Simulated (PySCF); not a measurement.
# ReN2⁻: the SCF solver's settings

The same problem is solved with other solver options, one edit a run.

Method: each script names its method and basis; program: PySCF 2.14.0.

3 further runs of the same task are left out: 3 that didn't finish. Runs told in other sessions of the task aren't counted.

**1. Starting geometry**

ReN2⁻: 3 atoms, charge -1, spin multiplicity 1.

Bond lengths: Re1–N2 1.684 Å, Re1–N3 1.684 Å. Angles: N2–Re1–N3 104.5°.

Coordinates:

```xyz
3
charge -1, multiplicity 1
Re    0.0000    0.0000   -0.1341
N     1.3318    0.0000    0.8963
N    -1.3318    0.0000    0.8963
```

**2. The run that the others are compared with**

File input.py:

```python
from pyscf import gto, scf, mcscf, mrpt

mol = gto.M(
    atom='Re 0 0 -0.1341; N 1.3318 0 0.8963; N -1.3318 0 0.8963',
    basis='lanl2dz',
    ecp={'Re': 'lanl2dz'},
    charge=-1,
    spin=0,
    symmetry=True,
    verbose=4,
)
mf = scf.RHF(mol)
mf.level_shift = 0.3
mf = mf.newton()
mf.kernel()
mc = mcscf.CASSCF(mf, 4, 6)
mc.kernel()
mc.analyze()
mrpt.NEVPT(mc).kernel()
mf.dip_moment()
print('orbital energies (hartree):', mf.mo_energy[..., max(0, mol.nelec[1]-3):mol.nelec[0]+3].round(4))
```

Launch:

```
$ OMP_NUM_THREADS=1 python input.py
```

Its log is not repeated here.

Base result: E(SCF) = -187.047576 Eh, 5 macro-iterations, E(CAS) − E(SCF) = -0.01934 Eh, NEVPT2 = -0.53242 Eh.

The dipole of an ion depends on the origin.

**3. Convergence threshold 1e-07 hartree**

Run 1 changes convergence threshold: default → 1e-07 hartree.

input.py: that of step 2 with these lines changed.

```diff
@@ -12,2 +12,3 @@
 mf = scf.RHF(mol)
+mf.conv_tol = 1e-07
 mf.level_shift = 0.3
```

Launch:

```
$ OMP_NUM_THREADS=1 python input.py
```

Output:

```text
PySCF version 2.14.0

[INPUT] verbose = 4
[INPUT] num. atoms = 3
[INPUT] num. electrons = 30
[INPUT] charge = -1
[INPUT] spin (= nelec alpha-beta = 2S) = 0
[INPUT] symmetry True subgroup None
[INPUT] Mole.unit = angstrom
[INPUT] Symbol           X                Y                Z      unit          X                Y                Z       unit  Magmom
[INPUT]  1 Re     0.000000000000   0.000000000000  -0.134100000000 AA    0.000000000000   0.000000000000  -0.253412273304 Bohr   0.0
[INPUT]  2 N      1.331800000000   0.000000000000   0.896300000000 AA    2.516737252696   0.000000000000   1.693761525448 Bohr   0.0
[INPUT]  3 N     -1.331800000000   0.000000000000   0.896300000000 AA   -2.516737252696   0.000000000000   1.693761525448 Bohr   0.0

nuclear repulsion = 75.7299854937778
point group symmetry = C2v
symmetry origin: [1.99590656e-17 0.00000000e+00 5.28847287e-02]
symmetry axis x: [-0.  1. -0.]
symmetry axis y: [1. 0. 0.]
symmetry axis z: [ 0.  0. -1.]
num. orbitals of irrep A1 = 17
num. orbitals of irrep A2 = 4
num. orbitals of irrep B1 = 7
num. orbitals of irrep B2 = 12
number of shells = 17
number of NR pGTOs = 88
number of NR cGTOs = 40
basis = lanl2dz
ecp = {'Re': 'lanl2dz'}
Freeze 0 electrons in irreps []
    30 free electrons in irreps A1 A2 B1 B2

******** <class 'pyscf.soscf.newton_ah.SecondOrderSymAdaptedRHF'> ********
method = SecondOrderSymAdaptedRHF
initial guess = minao
damping factor = 0
level_shift factor = 0.3
DIIS = <class 'pyscf.scf.diis.CDIIS'>
diis_start_cycle = 1
diis_space = 8
diis_damp = 0
SCF conv_tol = 1e-07
SCF conv_tol_grad = None
SCF max_cycles = 50
direct_scf = True
direct_scf_tol = 1e-13
******** <class 'pyscf.scf.hf_symm.SymAdaptedRHF'> Newton solver flags ********
SCF tol = 1e-07
conv_tol_grad = None
max. SCF cycles = 50
direct_scf = True
direct_scf_tol = 1e-13
max_cycle_inner = 12
max_stepsize = 0.05
ah_start_tol = 1e+09
ah_level_shift = 0
ah_conv_tol = 1e-12
ah_lindep = 1e-14
ah_start_cycle = 1
ah_max_cycle = 40
ah_grad_trust_region = 2.5
kf_interval = 4
kf_trust_region = 5
canonicalization = True
Set conv_tol_grad to 0.000316228
Initial guess from minao.
HOMO (A1) = 0.0718857972101112  LUMO (B1) = 0.0734596580030235  gap/eV = 0.04283
Initial guess E= -184.286486422342  |g|= 2.54763
macro= 0  E= -186.653863225833  delta_E= -2.36738  |g|= 0.55747  3 KF 16 JK
macro= 1  E= -186.972132077464  delta_E= -0.318269  |g|= 0.359349  3 KF 17 JK
macro= 2  E= -187.04715547483  delta_E= -0.0750234  |g|= 0.0498443  3 KF 10 JK
macro= 3  E= -187.047576390119  delta_E= -0.000420915  |g|= 0.000236806  3 KF 13 JK
macro= 4  E= -187.047576390119  delta_E= -2.27374e-13  |g|= 0.000121842  1 KF 2 JK
Canonicalize SCF orbitals
macro X = 5  E=-187.047576390119  |g|= 0.000121842  total 14 KF 64 JK
converged SCF energy = -187.047576390119

******** <class 'pyscf.mcscf.mc1step_symm.SymAdaptedCASSCF'> ********
CAS (3e+3e, 4o), ncore = 12, nvir = 24
max_cycle_macro = 50
max_cycle_micro = 4
conv_tol = 1e-07
conv_tol_grad = None
orbital rotation max_stepsize = 0.02
orbital rotation threshold for CI restart = 0.01
augmented hessian ah_max_cycle = 30
augmented hessian ah_conv_tol = 1e-12
augmented hessian ah_linear dependence = 1e-14
augmented hessian ah_level shift = 1e-08
augmented hessian ah_start_tol = 2.5
augmented hessian ah_start_cycle = 3
augmented hessian ah_grad_trust_region = 3
kf_trust_region = 3
kf_interval = 4
ci_response_space = 4
ci_grad_trust_region = 3
with_dep4 0
natorb = False
canonicalization = True
sorting_mo_energy = False
ao2mo_level = 2
internal_rotation = False
******** <class 'pyscf.fci.direct_spin1_symm.FCISolver'> ********
max. cycles = 50
conv_tol = 1e-08
davidson only = False
linear dependence = 1e-12
level shift = 0.001
max iter space = 12
nroots = 1
pspace_size = 400
spin = None
CI wfn symmetry = None
Symmetries of active orbitals: B1 B2 A1 B1
Active space CI wfn symmetry = A1
CASCI E = -187.050292013351  S^2 = 0.0000000
Set conv_tol_grad to 0.000316228
macro iter   1 ( 21 JK    4 micro), CASSCF E = -187.059610471087  dE = -9.31845774e-03  S^2 = 0.0000000
               |grad[o]|=0.00974  |grad[c]|=0.0108  |ddm|=0.0926  |maxRot[o]|=0.313
macro iter   2 ( 21 JK    4 micro), CASSCF E = -187.066545295786  dE = -6.93482470e-03  S^2 = 0.0000000
               |grad[o]|=0.0229  |grad[c]|=0.00842  |ddm|=0.0916  |maxRot[o]|=0.288
macro iter   3 ( 15 JK    4 micro), CASSCF E = -187.066869171012  dE = -3.23875225e-04  S^2 = 0.0000000
               |grad[o]|=0.00903  |grad[c]|=0.0106  |ddm|=0.00535  |maxRot[o]|=0.124
macro iter   4 ( 17 JK    4 micro), CASSCF E = -187.066891216233  dE = -2.20452211e-05  S^2 = 0.0000000
               |grad[o]|=0.00311  |grad[c]|=0.00603  |ddm|=0.00122  |maxRot[o]|=0.0759
macro iter   5 ( 17 JK    4 micro), CASSCF E = -187.066903876211  dE = -1.26599782e-05  S^2 = 0.0000000
               |grad[o]|=0.00235  |grad[c]|=0.00487  |ddm|=0.000714  |maxRot[o]|=0.103
macro iter   6 ( 10 JK    3 micro), CASSCF E = -187.066915540293  dE = -1.16640822e-05  S^2 = 0.0000000
               |grad[o]|=0.00184  |grad[c]|=0.00128  |ddm|=0.00194  |maxRot[o]|=0.0693
macro iter   7 (  7 JK    2 micro), CASSCF E = -187.066916149394  dE = -6.09100425e-07  S^2 = 0.0000000
               |grad[o]|=0.000909  |grad[c]|=0.00162  |ddm|=0.000174  |maxRot[o]|=0.0699
macro iter   8 (  7 JK    2 micro), CASSCF E = -187.066916887300  dE = -7.37906788e-07  S^2 = 0.0000000
               |grad[o]|=0.000855  |grad[c]|=0.00158  |ddm|=0.0002  |maxRot[o]|=0.0699
macro iter   9 (  7 JK    2 micro), CASSCF E = -187.066917717374  dE = -8.30073475e-07  S^2 = 0.0000000
               |grad[o]|=0.000797  |grad[c]|=0.0021  |ddm|=0.000243  |maxRot[o]|=0.0699
macro iter  10 (  7 JK    2 micro), CASSCF E = -187.066918542964  dE = -8.25589922e-07  S^2 = 0.0000000
               |grad[o]|=0.000723  |grad[c]|=0.00327  |ddm|=0.000313  |maxRot[o]|=0.0699
macro iter  11 (  7 JK    2 micro), CASSCF E = -187.066919136949  dE = -5.93984964e-07  S^2 = 0.0000000
               |grad[o]|=0.000624  |grad[c]|=0.00342  |ddm|=0.000393  |maxRot[o]|=0.0699
macro iter  12 (  7 JK    2 micro), CASSCF E = -187.066919528847  dE = -3.91898226e-07  S^2 = 0.0000000
               |grad[o]|=0.000505  |grad[c]|=0.00357  |ddm|=0.000555  |maxRot[o]|=0.0699
macro iter  13 (  9 JK    3 micro), CASSCF E = -187.066919589151  dE = -6.03039325e-08  S^2 = 0.0000000
               |grad[o]|=0.000339  |grad[c]|=0.00105  |ddm|=0.00027  |maxRot[o]|=0.0623
macro iter  14 (  7 JK    2 micro), CASSCF E = -187.066919646847  dE = -5.76958143e-08  S^2 = 0.0000000
               |grad[o]|=0.000238  |grad[c]|=0.000532  |ddm|=0.000211  |maxRot[o]|=0.021
macro iter  15 ( 19 JK    3 micro), CASSCF E = -187.066919666352  dE = -1.95055350e-08  S^2 = 0.0000000
               |grad[o]|=0.000168  |grad[c]|=2.01e-05  |ddm|=0.000118  |maxRot[o]|=0.009
1-step CASSCF converged in  15 macro (178 JK  43 micro) steps
CASSCF canonicalization
Density matrix diagonal elements [1.98434825 1.999998   1.80821743 0.20743631]
CASSCF energy = -187.066919666352
CASCI E = -187.066919666352  E(CI) = -8.11996875867774  S^2 = 0.0000000
Natural occ [1.98454011 1.999998   1.80821743 0.20724445]
Natural orbital (expansion on meta-Lowdin AOs) in CAS space
               #1        #2        #3        #4
0 Re 5s          0.00000  -0.00000   0.01089   0.00000
0 Re 6s          0.00000  -0.00000   0.63541  -0.00000
0 Re 7s         -0.00000   0.00000   0.37826   0.00000
0 Re 5px         0.00000  -0.73118  -0.00000   0.00000
0 Re 5py        -0.02757  -0.00000  -0.00000  -0.01094
0 Re 5pz        -0.00000  -0.00000  -0.01980  -0.00000
0 Re 6px        -0.00000   0.03210  -0.00000   0.00000
0 Re 6py         0.10730  -0.00000   0.00000   0.54337
0 Re 6pz        -0.00000   0.00000  -0.20462   0.00000
0 Re 7px         0.00000   0.02531   0.00000   0.00000
0 Re 7py         0.05523  -0.00000  -0.00000   0.23649
0 Re 7pz        -0.00000   0.00000  -0.15326  -0.00000
0 Re 5dxy       -0.00000   0.00000  -0.00000   0.00000
0 Re 5dyz        0.62784  -0.00000  -0.00000  -0.60732
0 Re 5dz^2       0.00000   0.00000  -0.12647   0.00000
0 Re 5dxz        0.00000   0.18629  -0.00000   0.00000
0 Re 5dx2-y2     0.00000   0.00000  -0.54399  -0.00000
0 Re 6dxy        0.00000   0.00000   0.00000   0.00000
0 Re 6dyz        0.14056  -0.00000   0.00000  -0.24804
0 Re 6dz^2      -0.00000   0.00000  -0.02548  -0.00000
0 Re 6dxz       -0.00000  -0.03131  -0.00000   0.00000
0 Re 6dx2-y2    -0.00000  -0.00000  -0.18702   0.00000
1 N 1s           0.00000   0.00292   0.00044   0.00000
1 N 2s           0.00000  -0.02853  -0.03024  -0.00000
1 N 3s           0.00000   0.00365   0.02506  -0.00000
1 N 2px         -0.00000  -0.02789  -0.06643  -0.00000
1 N 2py          0.52724  -0.00000  -0.00000   0.30664
1 N 2pz          0.00000  -0.45666  -0.11419  -0.00000
1 N 3px         -0.00000  -0.00027   0.00413  -0.00000
1 N 3py          0.08592  -0.00000  -0.00000   0.12305
1 N 3pz          0.00000  -0.06208  -0.02947   0.00000
2 N 1s          -0.00000  -0.00292   0.00044  -0.00000
2 N 2s           0.00000   0.02853  -0.03024   0.00000
2 N 3s           0.00000  -0.00365   0.02506   0.00000
2 N 2px         -0.00000  -0.02789   0.06643  -0.00000
2 N 2py          0.52724   0.00000   0.00000   0.30664
2 N 2pz         -0.00000   0.45666  -0.11419   0.00000
2 N 3px         -0.00000  -0.00027  -0.00413  -0.00000
2 N 3py          0.08592   0.00000   0.00000   0.12305
2 N 3pz         -0.00000   0.06208  -0.02947  -0.00000
<mo_coeff-mcscf|mo_coeff-hf>  1      1        0.99999804
<mo_coeff-mcscf|mo_coeff-hf>  2      2        1.00000000
<mo_coeff-mcscf|mo_coeff-hf>  3      3        0.99999572
<mo_coeff-mcscf|mo_coeff-hf>  4      4        0.69872832
<mo_coeff-mcscf|mo_coeff-hf>  4      14       0.49697453
<mo_coeff-mcscf|mo_coeff-hf>  5      5        0.99984709
<mo_coeff-mcscf|mo_coeff-hf>  6      6        0.99994883
<mo_coeff-mcscf|mo_coeff-hf>  7      7        0.99982309
<mo_coeff-mcscf|mo_coeff-hf>  8      8        0.92480686
<mo_coeff-mcscf|mo_coeff-hf>  9      9        0.99841681
<mo_coeff-mcscf|mo_coeff-hf>  10     10       0.81039068
<mo_coeff-mcscf|mo_coeff-hf>  10     14      -0.58400370
<mo_coeff-mcscf|mo_coeff-hf>  11     11       0.99995826
<mo_coeff-mcscf|mo_coeff-hf>  12     12       0.99293591
<mo_coeff-mcscf|mo_coeff-hf>  13     13       0.99989927
<mo_coeff-mcscf|mo_coeff-hf>  14     4       -0.69939871
<mo_coeff-mcscf|mo_coeff-hf>  14     14       0.58380649
<mo_coeff-mcscf|mo_coeff-hf>  15     15       0.99083762
<mo_coeff-mcscf|mo_coeff-hf>  16     16       0.76975694
<mo_coeff-mcscf|mo_coeff-hf>  16     20      -0.62773327
<mo_coeff-mcscf|mo_coeff-hf>  17     17       0.99958632
<mo_coeff-mcscf|mo_coeff-hf>  18     18       0.99999050
<mo_coeff-mcscf|mo_coeff-hf>  19     19       0.99943638
<mo_coeff-mcscf|mo_coeff-hf>  20     16       0.63354405
<mo_coeff-mcscf|mo_coeff-hf>  20     20       0.77345194
<mo_coeff-mcscf|mo_coeff-hf>  21     21       0.99994011
<mo_coeff-mcscf|mo_coeff-hf>  22     22       0.99995626
<mo_coeff-mcscf|mo_coeff-hf>  23     23       0.99989658
<mo_coeff-mcscf|mo_coeff-hf>  24     24       0.99475859
<mo_coeff-mcscf|mo_coeff-hf>  25     25       0.99997398
<mo_coeff-mcscf|mo_coeff-hf>  26     26       0.99999652
<mo_coeff-mcscf|mo_coeff-hf>  27     27       0.99985565
<mo_coeff-mcscf|mo_coeff-hf>  28     28       0.99859318
<mo_coeff-mcscf|mo_coeff-hf>  29     29       0.99997838
<mo_coeff-mcscf|mo_coeff-hf>  30     30       0.99998535
<mo_coeff-mcscf|mo_coeff-hf>  31     31       0.99995050
<mo_coeff-mcscf|mo_coeff-hf>  32     32       0.99979592
<mo_coeff-mcscf|mo_coeff-hf>  33     33       0.99980620
<mo_coeff-mcscf|mo_coeff-hf>  34     34       0.99999925
<mo_coeff-mcscf|mo_coeff-hf>  35     35       0.99999789
<mo_coeff-mcscf|mo_coeff-hf>  36     36       0.99968423
<mo_coeff-mcscf|mo_coeff-hf>  37     37       0.99999734
<mo_coeff-mcscf|mo_coeff-hf>  38     38       0.99999920
<mo_coeff-mcscf|mo_coeff-hf>  39     39       0.99999936
<mo_coeff-mcscf|mo_coeff-hf>  40     40       0.99999998
** Largest CI components **
  [alpha occ-orbitals] [beta occ-orbitals]            CI coefficient
  [0 1 2]              [0 1 2]                         0.946660596808
  [0 1 3]              [0 1 3]                        -0.309663176530
 ** Mulliken pop on meta-lowdin orthogonal AOs  **
 ** Mulliken pop  **
pop of  0 Re 5s           1.99980
pop of  0 Re 6s           0.89407
pop of  0 Re 7s           0.26192
pop of  0 Re 5px          1.99858
pop of  0 Re 5py          1.99968
pop of  0 Re 5pz          1.99839
pop of  0 Re 6px          0.04684
pop of  0 Re 6py          0.08413
pop of  0 Re 6pz          0.08558
pop of  0 Re 7px          0.02487
pop of  0 Re 7py          0.01766
pop of  0 Re 7pz          0.04978
pop of  0 Re 5dxy         0.95829
pop of  0 Re 5dyz         0.85891
pop of  0 Re 5dz^2        0.71279
pop of  0 Re 5dxz         0.98616
pop of  0 Re 5dx2-y2      1.10120
pop of  0 Re 6dxy         0.05294
pop of  0 Re 6dyz         0.05196
pop of  0 Re 6dz^2        0.03113
pop of  0 Re 6dxz         0.02207
pop of  0 Re 6dx2-y2      0.07139
pop of  1 N 1s            1.99999
pop of  1 N 2s            1.89525
pop of  1 N 3s            0.00876
pop of  1 N 2px           1.19737
pop of  1 N 2py           1.05875
pop of  1 N 2pz           1.62585
pop of  1 N 3px           0.00740
pop of  1 N 3py           0.02535
pop of  1 N 3pz           0.02719
pop of  2 N 1s            1.99999
pop of  2 N 2s            1.89525
pop of  2 N 3s            0.00876
pop of  2 N 2px           1.19737
pop of  2 N 2py           1.05875
pop of  2 N 2pz           1.62585
pop of  2 N 3px           0.00740
pop of  2 N 3py           0.02535
pop of  2 N 3pz           0.02719
 ** Mulliken atomic charges  **
charge of    0Re =      0.69185
charge of    1N =     -0.84592
charge of    2N =     -0.84592
Mulliken spin population analysis on meta-Lowdin AOs:
 ** Mulliken pop on meta-lowdin orthogonal AOs  **
 ** Mulliken pop  **
pop of  0 Re 5s           0.00000
pop of  0 Re 6s           0.00000
pop of  0 Re 7s           0.00000
pop of  0 Re 5px         -0.00000
pop of  0 Re 5py          0.00000
pop of  0 Re 5pz          0.00000
pop of  0 Re 6px          0.00000
pop of  0 Re 6py         -0.00000
pop of  0 Re 6pz          0.00000
pop of  0 Re 7px         -0.00000
pop of  0 Re 7py         -0.00000
pop of  0 Re 7pz         -0.00000
pop of  0 Re 5dxy        -0.00000
pop of  0 Re 5dyz         0.00000
pop of  0 Re 5dz^2       -0.00000
pop of  0 Re 5dxz        -0.00000
pop of  0 Re 5dx2-y2     -0.00000
pop of  0 Re 6dxy        -0.00000
pop of  0 Re 6dyz         0.00000
pop of  0 Re 6dz^2       -0.00000
pop of  0 Re 6dxz         0.00000
pop of  0 Re 6dx2-y2      0.00000
pop of  1 N 1s            0.00000
pop of  1 N 2s            0.00000
pop of  1 N 3s            0.00000
pop of  1 N 2px           0.00000
pop of  1 N 2py          -0.00000
pop of  1 N 2pz           0.00000
pop of  1 N 3px          -0.00000
pop of  1 N 3py          -0.00000
pop of  1 N 3pz          -0.00000
pop of  2 N 1s            0.00000
pop of  2 N 2s           -0.00000
pop of  2 N 3s            0.00000
pop of  2 N 2px          -0.00000
pop of  2 N 2py          -0.00000
pop of  2 N 2pz          -0.00000
pop of  2 N 3px          -0.00000
pop of  2 N 3py          -0.00000
pop of  2 N 3pz          -0.00000
 ** Mulliken atomic charges  **
charge of    0Re =     15.00000
charge of    1N =      7.00000
charge of    2N =      7.00000
spop of 0 Re 5s         0.00000
spop of 0 Re 6s         0.00000
spop of 0 Re 7s         0.00000
spop of 0 Re 5px       -0.00000
spop of 0 Re 5py        0.00000
spop of 0 Re 5pz        0.00000
spop of 0 Re 6px        0.00000
spop of 0 Re 6py       -0.00000
spop of 0 Re 6pz        0.00000
spop of 0 Re 7px       -0.00000
spop of 0 Re 7py       -0.00000
spop of 0 Re 7pz       -0.00000
spop of 0 Re 5dxy      -0.00000
spop of 0 Re 5dyz       0.00000
spop of 0 Re 5dz^2     -0.00000
spop of 0 Re 5dxz      -0.00000
spop of 0 Re 5dx2-y2   -0.00000
spop of 0 Re 6dxy      -0.00000
spop of 0 Re 6dyz       0.00000
spop of 0 Re 6dz^2     -0.00000
spop of 0 Re 6dxz       0.00000
spop of 0 Re 6dx2-y2    0.00000
spop of 1 N 1s          0.00000
spop of 1 N 2s          0.00000
spop of 1 N 3s          0.00000
spop of 1 N 2px         0.00000
spop of 1 N 2py        -0.00000
spop of 1 N 2pz         0.00000
spop of 1 N 3px        -0.00000
spop of 1 N 3py        -0.00000
spop of 1 N 3pz        -0.00000
spop of 2 N 1s          0.00000
spop of 2 N 2s         -0.00000
spop of 2 N 3s          0.00000
spop of 2 N 2px        -0.00000
spop of 2 N 2py        -0.00000
spop of 2 N 2pz        -0.00000
spop of 2 N 3px        -0.00000
spop of 2 N 3py        -0.00000
spop of 2 N 3pz        -0.00000
Mulliken atomic spins:
spin of  0Re =      0.00000
spin of  1N =      0.00000
spin of  2N =      0.00000

******** <class 'pyscf.mrpt.nevpt2.NEVPT'> ********
NEVPT2 (3e+3e, 4o), ncore = 12, nvir = 24
root = 0
Natural occ [1.98454011 1.999998   1.80821743 0.20724445]
Natural orbital (expansion on meta-Lowdin AOs) in CAS space
               #1        #2        #3        #4
0 Re 5s          0.00000  -0.00000   0.01089   0.00000
0 Re 6s          0.00000  -0.00000   0.63541  -0.00000
0 Re 7s         -0.00000   0.00000   0.37826   0.00000
0 Re 5px         0.00000  -0.73118  -0.00000   0.00000
0 Re 5py        -0.02757  -0.00000  -0.00000  -0.01094
0 Re 5pz        -0.00000  -0.00000  -0.01980  -0.00000
0 Re 6px        -0.00000   0.03210  -0.00000   0.00000
0 Re 6py         0.10730  -0.00000   0.00000   0.54337
0 Re 6pz        -0.00000   0.00000  -0.20462   0.00000
0 Re 7px         0.00000   0.02531   0.00000   0.00000
0 Re 7py         0.05523  -0.00000  -0.00000   0.23649
0 Re 7pz        -0.00000   0.00000  -0.15326  -0.00000
0 Re 5dxy       -0.00000   0.00000  -0.00000   0.00000
0 Re 5dyz        0.62784  -0.00000  -0.00000  -0.60732
0 Re 5dz^2       0.00000   0.00000  -0.12647   0.00000
0 Re 5dxz        0.00000   0.18629  -0.00000   0.00000
0 Re 5dx2-y2     0.00000   0.00000  -0.54399  -0.00000
0 Re 6dxy        0.00000   0.00000   0.00000   0.00000
0 Re 6dyz        0.14056  -0.00000   0.00000  -0.24804
0 Re 6dz^2      -0.00000   0.00000  -0.02548  -0.00000
0 Re 6dxz       -0.00000  -0.03131  -0.00000   0.00000
0 Re 6dx2-y2    -0.00000  -0.00000  -0.18702   0.00000
1 N 1s           0.00000   0.00292   0.00044   0.00000
1 N 2s           0.00000  -0.02853  -0.03024  -0.00000
1 N 3s           0.00000   0.00365   0.02506  -0.00000
1 N 2px         -0.00000  -0.02789  -0.06643  -0.00000
1 N 2py          0.52724  -0.00000  -0.00000   0.30664
1 N 2pz          0.00000  -0.45666  -0.11419  -0.00000
1 N 3px         -0.00000  -0.00027   0.00413  -0.00000
1 N 3py          0.08592  -0.00000  -0.00000   0.12305
1 N 3pz          0.00000  -0.06208  -0.02947   0.00000
2 N 1s          -0.00000  -0.00292   0.00044  -0.00000
2 N 2s           0.00000   0.02853  -0.03024   0.00000
2 N 3s           0.00000  -0.00365   0.02506   0.00000
2 N 2px         -0.00000  -0.02789   0.06643  -0.00000
2 N 2py          0.52724   0.00000   0.00000   0.30664
2 N 2pz         -0.00000   0.45666  -0.11419   0.00000
2 N 3px         -0.00000  -0.00027  -0.00413  -0.00000
2 N 3py          0.08592   0.00000   0.00000   0.12305
2 N 3pz         -0.00000   0.06208  -0.02947  -0.00000
<CAS-nat-orb|mo-hf>  13     13       0.99982366
<CAS-nat-orb|mo-hf>  14     4       -0.69939871
<CAS-nat-orb|mo-hf>  14     14       0.58380649
<CAS-nat-orb|mo-hf>  15     15       0.99083762
<CAS-nat-orb|mo-hf>  16     16       0.76973864
<CAS-nat-orb|mo-hf>  16     20      -0.62762871
Sr    (-1)',   E = -0.00973544346626
Si    (+1)',   E = -0.00000000628748
Sijrs (0)  ,   E = -0.27797936143402
Sijr  (+1) ,   E = -0.01727134665215
Srsi  (-1) ,   E = -0.15872115723232
Srs   (-2) ,   E = -0.02497979945812
Sij   (+2) ,   E = -0.00053451033609
Sir   (0)' ,   E = -0.04260187183052
Nevpt2 Energy = -0.531823496696950

WARN: System has nonzero charge -1; the dipole moment is origin-dependent.
Location of origin: [0. 0. 0.]

Dipole moment(X, Y, Z, Debye):  0.00000, -0.00000, -4.86057
orbital energies (hartree): [-0.2098 -0.1368 -0.1065  0.1748  0.1814  0.2141]
```

It took 10 s on 1 thread of Arm Neoverse N1, shared host.

Outcome: E(SCF) = -187.047576 Eh (no change), 5 macro-iterations, E(CAS) − E(SCF) = -0.01934 Eh, NEVPT2 = -0.53182 Eh.

Natural occupations of the active orbitals: 1.98, 2.00, 1.81, 0.21. 2 lie more than 0.1 from a whole number, so several configurations matter.

(Part 1 of 2 ends here.)
